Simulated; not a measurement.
# MgC6: what a guessed cell relaxes into

The task: take a trial cell of MgC6 to zero force and stress.

Method: DFT PBE+D3(BJ), scalar-relativistic, plane waves, PAW.

## 1. The starting structure

It takes space group P6/mmm (No. 191, hexagonal). The conventional cell has a = 4.254 Å, b = 4.254 Å, c = 2.787 Å, α = 90.00°, β = 90.00°, γ = 120.00°. Mg (site symmetry 6/mmm) is surrounded by 12 C at 1.99 Å. C (site symmetry m2m) has 3 C at 1.42 Å and 2 Mg at 1.99 Å as nearest neighbours.

As a file:

```xyz
7
Lattice="4.2539 0.0000 0.0000 -2.1270 3.6840 0.0000 0.0000 0.0000 2.7867" Properties=species:S:1:pos:R:3 pbc="T T T"
Mg    0.0000    0.0000    1.3934
C     0.7090    1.2280    0.0000
C    -1.4180    2.4560    0.0000
C     2.8360    0.0000    0.0000
C    -0.7090    1.2280    0.0000
C     1.4180    2.4560    0.0000
C     1.4180    0.0000    0.0000
```

A structure generator made this guess: Mg between sheets of the C type, stage 1 (P6/mmm, No. 191). The dimensions are guesses.

## 2. A first look at the guess

Input file input.yaml:

```yaml
crystal:
  lattice:
    - [4.25394799, 0.0, 0.0]
    - [-2.12697399, 3.68402702, 0.0]
    - [0.0, 0.0, 2.78673227]
  atoms:
    - { symbol: Mg, position: [0.0, 0.0, 0.5] }
    - { symbol: C, position: [0.33333333, 0.33333333, 0.0] }
    - { symbol: C, position: [0.0, 0.66666667, 0.0] }
    - { symbol: C, position: [0.66666667, 0.0, 0.0] }
    - { symbol: C, position: [0.0, 0.33333333, 0.0] }
    - { symbol: C, position: [0.66666667, 0.66666667, 0.0] }
    - { symbol: C, position: [0.33333333, 0.0, 0.0] }
basis:
  ecutwfc: 420
kpoints:
  mp_grid: { grid: [6, 6, 6] }
hamiltonian:
  xc: pbe
  dispersion: d3bj
scf:
  occupations: { method: gaussian, width: 0.1 }
  lower_state_search: "off"
output:
  forces: true
  stress: true
  eigenvalues: true
```

Command:

```
dft run input.yaml --threads 1 --pin off --max-ram 2048MiB --backend cpu --events-out ev --progress --plain --runs-dir out
```

Log, shortened:

```text
[...]
SCF converged after 6 iterations
Free energy (F): -3424.754608 eV
[...]
E sigma→0 (E₀):  -3424.751973 eV
Entropy (-TS):   -0.005271 eV (-0.753 meV/atom)
Fermi energy:    15.109250 eV
[...]
--- Forces (eV/Å), atoms counted from 1 ---
  atom   1  Mg     0.00000000     0.00000000     0.00000000
  atom   2  C      1.24148239     2.15031058     0.00000000
  atom   3  C      1.24148239    -2.15031058     0.00000000
  atom   4  C     -2.48296478     0.00000000     0.00000000
  atom   5  C     -1.24148239     2.15031058     0.00000000
  atom   6  C     -1.24148239    -2.15031058     0.00000000
  atom   7  C      2.48296478    -0.00000000     0.00000000
[...]
--- Stress (GPa, compression-positive) ---
       59.897322       0.000000       0.000000
        0.000000      59.897322       0.000000
        0.000000       0.000000     106.473004
  P = ⅓ Tr σ = 75.4225 GPa (754.225 kbar)
--- Band table (eV; the first three rows and the last of 28) ---
  k-point 0: bands = ["-61.4837", "-28.4081", "-28.2034", "-28.2034", "-7.9261", "-1.0525", "-1.0525", "-0.0187", "-0.0187", "0.9633", "2.0985", "7.2689", "9.5545", "9.5545", "13.3467", "13.3467", "14.6606", "14.6606", "18.3308", "20.5475", "20.5475", "23.9255", "23.9255"]
[...]
```

It took 0.95 s on 1 thread of Intel Xeon 6975P-C (Granite Rapids), shared host; peak memory 0.33 GiB.

From the probe: pressure 75.4 GPa, largest force 2.48 eV/Å, gap on this mesh none (metal). A guess like this is first relaxed loosely on the coarse mesh.

## 3. Coarse relaxation

Edit input.yaml of step 2 so:

```diff
@@ -27 +27,6 @@
   eigenvalues: true
+relax:
+  adjacent_minimum: "off"
+  f_tol: 0.04
+  max_steps: 70
+  cell: { stress_tol: 0.4 }
```

Command:

```
dft run input.yaml --threads 1 --pin off --max-ram 2048MiB --backend cpu --events-out ev --progress --plain --runs-dir out
```

Log:

```text
Warning: RAYON_NUM_THREADS=1 ignored (pool sized by the plan → 1); use --threads N
Engine: dft, x86_64-unknown-linux-gnu
Pseudopotentials: kind: paw
Pseudopotential: Mg, paw, valence charge 10, recommended cutoff 420 eV (normal), Mg.paw
Pseudopotential: C, paw, valence charge 4, recommended cutoff 420 eV (normal), C.paw
Functional definition: PBE
  parameter kappa = 0.804
  parameter beta = 0.06672455060314922
  exchange = pbe_x(kappa = kappa, mu = beta*pi^2/3)
  correlation = pbe_c(beta = beta)
Crystal: 7 atoms, lattice volume = 43.673 Å³
Basis set: ecut = 420 eV, 855 PW (Γ), exchange–correlation on 60×60×40 points (8 copies of the dense FFT grid, shifted against one another)
Bands: 24, of which v1, the nominal top of the filled ones, is band 17 counted from 1 (16 counted from 0)
Symmetry: 24 space group operations
Space group: P6/mmm (ITA 191), of the structure as read, at distance tolerance 3.5e-5 Å
k-points: 28 of 216
Non-local potential: Mg, projectors of the file, l = 0: 3, l = 1: 2, l = 2: 1
Non-local potential: C, projectors of the file, l = 0: 2, l = 1: 2, l = 2: 1
PAW form: soft (Blöchl's): semilocal exchange-correlation on the pseudo side does not see the compensation charge
PAW one-centre angular grid: Mg, 110 points (default); XC on 64 Gauss nodes
PAW one-centre angular grid: C, 110 points (default); XC on 64 Gauss nodes
Initial density: superposition of atomic densities (neutral atoms: chi_scale 0, normalization atom), corrected by the library's trained network
Initial wavefunctions: pseudopotential atomic-orbital guess
Functional: x = pbe(κ = 0.804, μ = 0.2195149727645171), c = pbe(β = 0.06672455060314922)
SCF iter   1: F=—  HF=-3424.797200 eV  |F-HF|=—  |Δ(HF+E_count)|=         —  Δρ=1.34e-2  dr2=1.04e-1  ethr=1.77e-3  ⟨swp⟩=6.3  Hψ=3465  notcnv=0  defer=12
preconditioner: auto → none  [insulator: Δε(μ)=0.223 eV  Ē_g=17.051 eV  σ=0.100 eV  W_gap=0.60  n_scr=8 (ndim 8)  ℏωp=28.7 eV  f_vac=0.007  D(μ)=1.05/eV (n_scr^D=6)  ε∞_Penn≈3.8]
SCF iter   2: F=—  HF=-3424.757354 eV  |F-HF|=—  |Δ(HF+E_count)|=   3.98e-2  Δρ=4.69e-3  dr2=1.01e-2  ethr=3.05e-4  ⟨swp⟩=2.5  Hψ=1382  notcnv=0  defer=47
SCF iter   3: F=—  HF=-3424.754513 eV  |F-HF|=—  |Δ(HF+E_count)|=   2.84e-3  Δρ=1.16e-3  dr2=4.37e-4  ethr=2.98e-5  ⟨swp⟩=2.0  Hψ=1017  notcnv=0  defer=47
SCF iter   4: F=—  HF=-3424.754569 eV  |F-HF|=—  |Δ(HF+E_count)|=   5.60e-5  Δρ=3.32e-4  dr2=1.77e-5  ethr=1.28e-6  ⟨swp⟩=2.0  Hψ=957  notcnv=0  defer=47
SCF iter   5: F=—  HF=-3424.754605 eV  |F-HF|=—  |Δ(HF+E_count)|=   3.69e-5  Δρ=6.49e-5  dr2=8.31e-7  ethr=5.20e-8  ⟨swp⟩=2.0  Hψ=1076  notcnv=0  defer=47
SCF iter   6: F=-3424.754608 eV  HF=-3424.754608 eV  |F-HF|=6.21e-8  |Δ(HF+E_count)|=   2.90e-6  Δρ=8.62e-6  dr2=1.79e-8  ethr=2.94e-10  ⟨swp⟩=11.3  Hψ=3639  notcnv=0
SCF 1 converged in 6 iterations: F = -3424.754608 eV  dr2 = 1.79e-8
relax step   1: F+E_penalty+E_count = -3424.75460840 eV  Δ(F+E_penalty+E_count) = +0.000e0 eV  max|allowed force component| = 2.483e0 eV/Å  Δτ_max = 0.0000 Å  P = +75.423 GPa  Ω = 43.673 Å³  (6 SCF iters, dr2 threshold 1.00e-7 eV, accepted)
Crystal: 7 atoms, lattice volume = 46.881 Å³
Basis set: ecut = 420 eV, 915 PW (Γ), exchange–correlation on 60×60×40 points (8 copies of the dense FFT grid, shifted against one another)
Initial density: handed on by an earlier stage of this run
Initial wavefunctions: those handed on with the density
iter 1 solved again at ethr=4.13e-4 eV; its pass at ethr=3.10e-3 eV (dr2=1.40e-1 eV) is discarded
SCF iter   1: F=—  HF=-3426.357173 eV  |F-HF|=—  |Δ(HF+E_count)|=         —  Δρ=1.48e-2  dr2=1.44e-1  ethr=4.13e-4  ⟨swp⟩=1.6  Hψ=3835  notcnv=0
preconditioner: auto → LDOS  [metal: Δε(μ)=0.050 eV  Ē_g=16.537 eV  σ=0.100 eV  W_gap=0.27  n_scr=8 (ndim 8)  ℏωp=27.7 eV  f_vac=0.011  D(μ)=1.62/eV (n_scr^D=8)  β→1.0]
SCF iter   2: F=—  HF=-3426.311105 eV  |F-HF|=—  |Δ(HF+E_count)|=   4.61e-2  Δρ=7.55e-3  dr2=3.23e-2  ethr=4.13e-4  ⟨swp⟩=2.4  Hψ=1218  notcnv=0
preconditioner: auto → none  [metal: Δε(μ)=0.055 eV  Ē_g=16.587 eV  σ=0.100 eV  W_gap=0.29  n_scr=8 (ndim 8)  ℏωp=27.7 eV  f_vac=0.004  D(μ)=1.52/eV (n_scr^D=8)  β→0.5]
SCF iter   3: F=—  HF=-3426.302406 eV  |F-HF|=—  |Δ(HF+E_count)|=   8.70e-3  Δρ=1.51e-3  dr2=1.03e-3  ethr=9.50e-5  ⟨swp⟩=2.0  Hψ=1191  notcnv=0  defer=13
SCF iter   4: F=—  HF=-3426.302547 eV  |F-HF|=—  |Δ(HF+E_count)|=   1.42e-4  Δρ=5.54e-4  dr2=8.04e-5  ethr=3.03e-6  ⟨swp⟩=2.1  Hψ=934  notcnv=0  defer=13
SCF iter   5: F=—  HF=-3426.302698 eV  |F-HF|=—  |Δ(HF+E_count)|=   1.51e-4  Δρ=6.14e-5  dr2=8.34e-7  ethr=2.36e-7  ⟨swp⟩=2.3  Hψ=965  notcnv=0  defer=13
SCF iter   6: F=-3426.302699 eV  HF=-3426.302699 eV  |F-HF|=1.19e-8  |Δ(HF+E_count)|=   1.29e-6  Δρ=6.77e-6  dr2=9.35e-9  ethr=2.06e-9  ⟨swp⟩=7.4  Hψ=3092  notcnv=0
SCF 2 converged in 6 iterations: F = -3426.302699 eV  dr2 = 9.35e-9
relax step   2: F+E_penalty+E_count = -3426.30269915 eV  Δ(F+E_penalty+E_count) = -1.548e0 eV  max|allowed force component| = 1.563e0 eV/Å  Δτ_max = 0.0042 Å  P = +46.717 GPa  Ω = 46.881 Å³  energy of the carried Pulay correction = -1.377e-2 eV  (6 SCF iters, dr2 threshold 7.00e-7 eV, accepted)
Crystal: 7 atoms, lattice volume = 50.081 Å³
Basis set: ecut = 420 eV, 977 PW (Γ), exchange–correlation on 60×60×40 points (8 copies of the dense FFT grid, shifted against one another)
iter 1 solved again at ethr=3.66e-4 eV; its pass at ethr=3.10e-3 eV (dr2=1.24e-1 eV) is discarded
SCF iter   1: F=—  HF=-3427.378779 eV  |F-HF|=—  |Δ(HF+E_count)|=         —  Δρ=1.35e-2  dr2=1.28e-1  ethr=3.66e-4  ⟨swp⟩=1.7  Hψ=3838  notcnv=0
preconditioner: auto → LDOS  [insulator: Δε(μ)=0.127 eV  Ē_g=16.068 eV  σ=0.100 eV  W_gap=0.59  n_scr=8 (ndim 8)  ℏωp=26.8 eV  f_vac=0.014  D(μ)=1.05/eV (n_scr^D=6)  ε∞_Penn≈3.8  β→1.0]
SCF iter   2: F=—  HF=-3427.345337 eV  |F-HF|=—  |Δ(HF+E_count)|=   3.34e-2  Δρ=7.58e-3  dr2=4.13e-2  ethr=3.66e-4  ⟨swp⟩=2.3  Hψ=1221  notcnv=0
preconditioner: auto → none  [insulator: Δε(μ)=0.126 eV  Ē_g=16.120 eV  σ=0.100 eV  W_gap=0.54  n_scr=8 (ndim 8)  ℏωp=26.8 eV  f_vac=0.005  D(μ)=0.88/eV (n_scr^D=6)  ε∞_Penn≈3.8  β→0.5]
SCF iter   3: F=—  HF=-3427.329611 eV  |F-HF|=—  |Δ(HF+E_count)|=   1.57e-2  Δρ=1.10e-3  dr2=5.24e-4  ethr=1.22e-4  ⟨swp⟩=2.0  Hψ=1200  notcnv=0  defer=16
SCF iter   4: F=—  HF=-3427.329692 eV  |F-HF|=—  |Δ(HF+E_count)|=   8.13e-5  Δρ=3.90e-4  dr2=4.20e-5  ethr=1.54e-6  ⟨swp⟩=2.1  Hψ=944  notcnv=0  defer=16
iter 5 did not close the SCF: its close was put off for the readings that it lacked (scf_convergence_deferred on its scf_iter line)
SCF iter   5: F=-3427.329722 eV  HF=-3427.329721 eV  |F-HF|=3.38e-7  |Δ(HF+E_count)|=   2.90e-5  Δρ=3.50e-5  dr2=2.47e-7  ethr=1.24e-7  ⟨swp⟩=2.4  Hψ=1071  notcnv=0  defer=16
SCF iter   6: F=-3427.329722 eV  HF=-3427.329722 eV  |F-HF|=4.48e-9  |Δ(HF+E_count)|=   3.77e-7  Δρ=4.24e-6  dr2=3.76e-9  ethr=7.25e-10  ⟨swp⟩=4.8  Hψ=2859  notcnv=0
SCF 3 converged in 6 iterations: F = -3427.329722 eV  dr2 = 3.76e-9
relax step   3: F+E_penalty+E_count = -3427.32972172 eV  Δ(F+E_penalty+E_count) = -1.027e0 eV  max|allowed force component| = 4.203e-1 eV/Å  Δτ_max = 0.0078 Å  P = +24.972 GPa  Ω = 50.081 Å³  energy of the carried Pulay correction = -2.658e-2 eV  (6 SCF iters, dr2 threshold 7.00e-7 eV, accepted)
[... from here on, the SCF cycles and remarks between the steps are left out ...]
relax step   4: F+E_penalty+E_count = -3427.89357079 eV  Δ(F+E_penalty+E_count) = -5.638e-1 eV  max|allowed force component| = 1.187e-3 eV/Å  Δτ_max = 0.0018 Å  P = +12.225 GPa  Ω = 52.813 Å³  energy of the carried Pulay correction = -3.685e-2 eV  (6 SCF iters, dr2 threshold 7.00e-7 eV, accepted)
relax step   5: F+E_penalty+E_count = -3428.19565537 eV  Δ(F+E_penalty+E_count) = -3.021e-1 eV  max|allowed force component| = 2.880e-2 eV/Å  Δτ_max = 0.0020 Å  P = +5.735 GPa  Ω = 55.035 Å³  energy of the carried Pulay correction = -4.478e-2 eV  (5 SCF iters, dr2 threshold 7.00e-7 eV, accepted)
relax step   6: F+E_penalty+E_count = -3428.27453651 eV  Δ(F+E_penalty+E_count) = -7.888e-2 eV  max|allowed force component| = 6.541e-3 eV/Å  Δτ_max = 0.0019 Å  P = -1.000 GPa  Ω = 57.400 Å³  energy of the carried Pulay correction = -5.285e-2 eV  (6 SCF iters, dr2 threshold 7.00e-7 eV, accepted)
relax step   7: F+E_penalty+E_count = -3428.27658756 eV  Δ(F+E_penalty+E_count) = -2.051e-3 eV  max|allowed force component| = 5.106e-3 eV/Å  Δτ_max = 0.0001 Å  P = +0.027 GPa  Ω = 57.123 Å³  energy of the carried Pulay correction = -5.193e-2 eV  (4 SCF iters, dr2 threshold 7.00e-7 eV, accepted)
relax step   8: F+E_penalty+E_count = -3428.66684919 eV  Δ(F+E_penalty+E_count) = -3.903e-1 eV  max|allowed force component| = 1.824e-3 eV/Å  Δτ_max = 0.0000 Å  P = +5.657 GPa  Ω = 57.123 Å³  stress off target by 1.23e1 GPa  SCF on the basis re-selected at this cell (its energy is not comparable with the rows above)  (6 SCF iters)
relax step   9: F+E_penalty+E_count = -3428.76938201 eV  Δ(F+E_penalty+E_count) = -1.025e-1 eV  max|allowed force component| = 8.860e-3 eV/Å  Δτ_max = 0.0011 Å  P = +1.393 GPa  Ω = 59.386 Å³  energy of the carried Pulay correction = -9.902e-3 eV  (5 SCF iters, dr2 threshold 7.00e-7 eV, accepted)
relax step  10: F+E_penalty+E_count = -3428.77351424 eV  Δ(F+E_penalty+E_count) = -4.132e-3 eV  max|allowed force component| = 1.042e-1 eV/Å  Δτ_max = 0.0000 Å  P = +2.015 GPa  Ω = 60.848 Å³  energy of the carried Pulay correction = -1.802e-2 eV  (6 SCF iters, dr2 threshold 7.00e-7 eV, accepted)
relax step  11: F+E_penalty+E_count = -3428.78490994 eV  Δ(F+E_penalty+E_count) = -1.140e-2 eV  max|allowed force component| = 6.546e-3 eV/Å  Δτ_max = 0.0006 Å  P = +0.131 GPa  Ω = 60.718 Å³  energy of the carried Pulay correction = -1.692e-2 eV  (4 SCF iters, dr2 threshold 7.00e-7 eV, accepted)
relax step  12: F+E_penalty+E_count = -3428.80922074 eV  Δ(F+E_penalty+E_count) = -2.431e-2 eV  max|allowed force component| = 5.866e-3 eV/Å  Δτ_max = 0.0000 Å  P = +0.341 GPa  Ω = 60.718 Å³  stress off target by 5.40e-1 GPa  SCF on the basis re-selected at this cell (its energy is not comparable with the rows above)  (5 SCF iters)
relax step  13: F+E_penalty+E_count = -3428.80888569 eV  Δ(F+E_penalty+E_count) = +3.350e-4 eV  max|allowed force component| = 1.013e-3 eV/Å  Δτ_max = 0.0001 Å  P = +0.071 GPa  Ω = 60.891 Å³  energy of the carried Pulay correction = -6.241e-4 eV  (3 SCF iters, dr2 threshold 7.00e-7 eV, accepted)
iter 1 solved again at ethr=2.96e-8 eV; its pass at ethr=3.10e-3 eV (dr2=1.01e-5 eV) is discarded
SCF iter   1: F=—  HF=-3428.809539 eV  |F-HF|=—  |Δ(HF+E_count)|=         —  Δρ=3.99e-5  dr2=7.29e-7  ethr=2.96e-8  ⟨swp⟩=4.0  Hψ=5331  notcnv=0
preconditioner: auto → Resta (q_TF=auto, 2.476 Å⁻¹)  ε∞=3.6  [insulator: Δε(μ)=0.203 eV  Ē_g=14.933 eV  σ=0.100 eV  W_gap=0.72  n_scr=20 (ndim 8)  ℏωp=24.3 eV  f_vac=0.026  D(μ)=0.27/eV (n_scr^D=0)  ε∞_Penn≈3.6]
SCF iter   2: F=—  HF=-3428.809567 eV  |F-HF|=—  |Δ(HF+E_count)|=   2.82e-5  Δρ=2.36e-5  dr2=3.38e-7  ethr=2.14e-9  ⟨swp⟩=2.2  Hψ=963  notcnv=0
SCF iter   3: F=—  HF=-3428.809567 eV  |F-HF|=—  |Δ(HF+E_count)|=   6.86e-7  Δρ=3.80e-6  dr2=8.42e-9  ethr=9.95e-10  ⟨swp⟩=2.2  Hψ=932  notcnv=0
SCF iter   4: F=-3428.809567 eV  HF=-3428.809567 eV  |F-HF|=4.72e-10  |Δ(HF+E_count)|=   3.17e-8  Δρ=7.16e-7  dr2=1.60e-10  ethr=1.32e-11  ⟨swp⟩=7.0  Hψ=3094  notcnv=0
SCF 14 converged in 4 iterations: F = -3428.809567 eV  dr2 = 1.60e-10
relax step  14: F+E_penalty+E_count = -3428.80956741 eV  Δ(F+E_penalty+E_count) = -6.817e-4 eV  max|allowed force component| = 1.054e-3 eV/Å  Δτ_max = 0.0000 Å  P = +0.077 GPa  Ω = 60.891 Å³  stress off target by 1.00e-1 GPa  SCF on the basis re-selected at this cell (its energy is not comparable with the rows above)  (4 SCF iters)
basis re-selected at this cell: Δ(F+E_penalty+E_count) = -6.817e-4 eV, ΔP = +0.006 GPa vs the last step (what re-selecting the basis moved, of the pressure what is left beyond the Pulay correction that the steps carried, after the strain that the cell walked since its last selection, with what the two solves' SCF thresholds leave and, on support functions, any second-order correction that the steps lacked; it is no measure of the basis error at this ecutwfc). This SCF's stress stands 1.00e-1 GPa from its target on what of the cell is left free (relax.cell.stress_tol is 4.00e-1 GPa) and its largest allowed force component is 1.05e-3 eV/Å (relax.f_tol is 4.00e-2 eV/Å): within both
SCF converged after 4 iterations
Free energy (F): -3428.809567 eV
Harris-Foulkes:  -3428.809567 eV  (|F-HF|=4.72e-10)
Internal energy: -3428.808226 eV  (E = F + TS)
E sigma→0 (E₀):  -3428.808897 eV
Entropy (-TS):   -0.001341 eV (-0.192 meV/atom)
Fermi energy:    10.438160 eV
--- Per-component energies (eV) ---
  E_band       = -328.171347
  E_kinetic    = 630.729491
  E_local      = -2363.869603  (includes V_loc(G=0)·N_el)
  E_nonlocal   = 256.002128
  E_hartree    = 808.192570
  E_xc         = -320.366760
  E_vxc        = -398.806539  (∫ρ·V_xc dr)
  E_paw        = -888.337743  (= ΣΔE_a)
  E_vpaw       = -68.611862  (= ΣTr[D̂ρ^β])
  E_aug_tail   = 0.000047  (compensation charges beyond the density's cutoff)
  E_ewald      = -1549.943298
  E_disp       = -1.215058  (pairwise vdW)
  E_smearing   = -0.001341  (= −TS)
  E_closure    = 0.000000  (closes the sum)
  Σ components = -3428.809567   (vs F -3428.809567, Δ=0.00e0)
--- Forces (eV/Å), atoms counted from 1 ---
  atom   1  Mg    -0.00000000     0.00000000     0.00000000
  atom   2  C     -0.00052691    -0.00091263     0.00000000
  atom   3  C     -0.00052691     0.00091263     0.00000000
  atom   4  C      0.00105382    -0.00000000     0.00000000
  atom   5  C      0.00052691    -0.00091263     0.00000000
  atom   6  C      0.00052691     0.00091263     0.00000000
  atom   7  C     -0.00105382     0.00000000     0.00000000
  max |Σ_I F_I| component: 7.37e-18 eV/Å
--- Stress (GPa, compression-positive) ---
        0.100323       0.000000       0.000000
        0.000000       0.100323       0.000000
        0.000000       0.000000       0.030955
  P = ⅓ Tr σ = 0.0772 GPa (0.772 kbar)
--- Band table (eV; the first three rows and the last of 28) ---
  k-point 0: bands = ["-67.1614", "-33.9364", "-33.9132", "-33.9132", "-10.5764", "-3.9666", "-3.9666", "-3.5530", "-3.5530", "-1.8321", "-1.1845", "1.5073", "5.8319", "5.8319", "8.2255", "8.2255", "8.9042", "8.9042", "9.8175", "16.4170", "16.4170", "17.2734", "17.2734", "18.1931"]
  k-point 1: bands = ["-67.1614", "-33.9382", "-33.9130", "-33.9130", "-10.5178", "-3.9453", "-3.9453", "-3.5234", "-3.5234", "-1.7976", "-1.1645", "0.9944", "5.8378", "5.8378", "7.9156", "7.9156", "8.5871", "8.5871", "10.9261", "16.4844", "16.4844", "17.5033", "18.0653", "18.0653"]
  k-point 2: bands = ["-67.1613", "-33.9416", "-33.9127", "-33.9127", "-10.3956", "-3.9016", "-3.9016", "-3.4629", "-3.4629", "-1.7271", "-1.1242", "0.1486", "5.8524", "5.8524", "7.3774", "7.3774", "8.0284", "8.0284", "13.4397", "16.2592", "16.5270", "16.5270", "17.4482", "19.2095"]
  k-point 27: bands = ["-67.1612", "-33.9432", "-33.9128", "-33.9128", "-8.1382", "-7.6820", "-7.6820", "-0.6982", "-0.6982", "-0.6417", "2.3606", "3.0170", "3.0170", "3.0973", "3.0973", "3.4342", "12.0715", "12.0715", "12.4033", "15.5540", "15.6787", "15.6787", "17.9617", "17.9911"]
--- Relaxed structure (11 steps of the walk, 11 accepted, 3 SCFs on fresh bases) ---
  F+E_penalty+E_count = -3428.80956741 eV   max|allowed force component| = 1.054e-3 eV/Å   (the final SCF, on the basis selected at the relaxed cell)
  cell:  # Å, volume = 60.8912 Å³
    - [4.364224185047823, -2.9615853158605216e-9, 0.0]
    - [-2.1821120899591033, 3.7795290135426467, 0.0]
    - [0.0, 0.0, 3.691560822588388]
  atoms:
    - { symbol: Mg, position: [1.5796639439914839e-19, 1.7371215892656637e-20, 0.49999999999999994] }
    - { symbol: C, position: [0.3352929606624231, 0.33529296066242303, 0.0] }
    - { symbol: C, position: [1.6653345369377348e-16, 0.6647070393375772, 0.0] }
    - { symbol: C, position: [0.664707039337577, -1.554701470929901e-19, 0.0] }
    - { symbol: C, position: [2.7755575615628914e-17, 0.33529296066242303, 0.0] }
    - { symbol: C, position: [0.6647070393375769, 0.6647070393375768, 0.0] }
    - { symbol: C, position: [0.335292960662423, 1.902125600008298e-19, 0.0] }
```

Wall time 16 s (1 thread of Intel Xeon 6975P-C (Granite Rapids), shared host); peak memory 0.36 GiB.

The steps of the relaxation:

```
step  E - E(step 1) (eV/cell)  largest force component (eV/Å)  pressure (GPa)  volume (Å³)
   1                   0.0000                          2.4830           75.42        43.67
   2                  -1.5481                          1.5634           46.72        46.88
   3                  -2.5751                          0.4203           24.97        50.08
   4                  -3.1390                          0.0012           12.22        52.81
   5                  -3.4410                          0.0288            5.73        55.04
   6                  -3.5199                          0.0065           -1.00        57.40
   7                  -3.5220                          0.0051            0.03        57.12
   8                  -3.9122                          0.0018            5.66        57.12
   9                  -4.0148                          0.0089            1.39        59.39
  10                  -4.0189                          0.1042            2.02        60.85
  11                  -4.0303                          0.0065            0.13        60.72
  12                  -4.0546                          0.0059            0.34        60.72
  13                  -4.0543                          0.0010            0.07        60.89
  14                  -4.0550                          0.0011            0.08        60.89
```

Step 1 is the start. Steps 8, 12, 14 each repeat the geometry before them on a plane-wave basis chosen anew, so the energy can jump there without any move.

|  | before | after | change |
| --- | --- | --- | --- |
| a (Å) | 4.254 | 4.364 | +2.6 % |
| b (Å) | 4.254 | 4.364 | +2.6 % |
| c (Å) | 2.787 | 3.692 | +32.5 % |
| volume (Å³/atom) | 6.24 | 8.70 | +39.4 % |
| shortest distance (Å) | 1.418 | 1.438 | +1.4 % |
| space group (0.01 Å) | P6/mmm | P6/mmm | same |

The run keeps the 24 symmetry operations of the start, so it could not have lowered the symmetry.

(Part 1 of 2 ends here.)
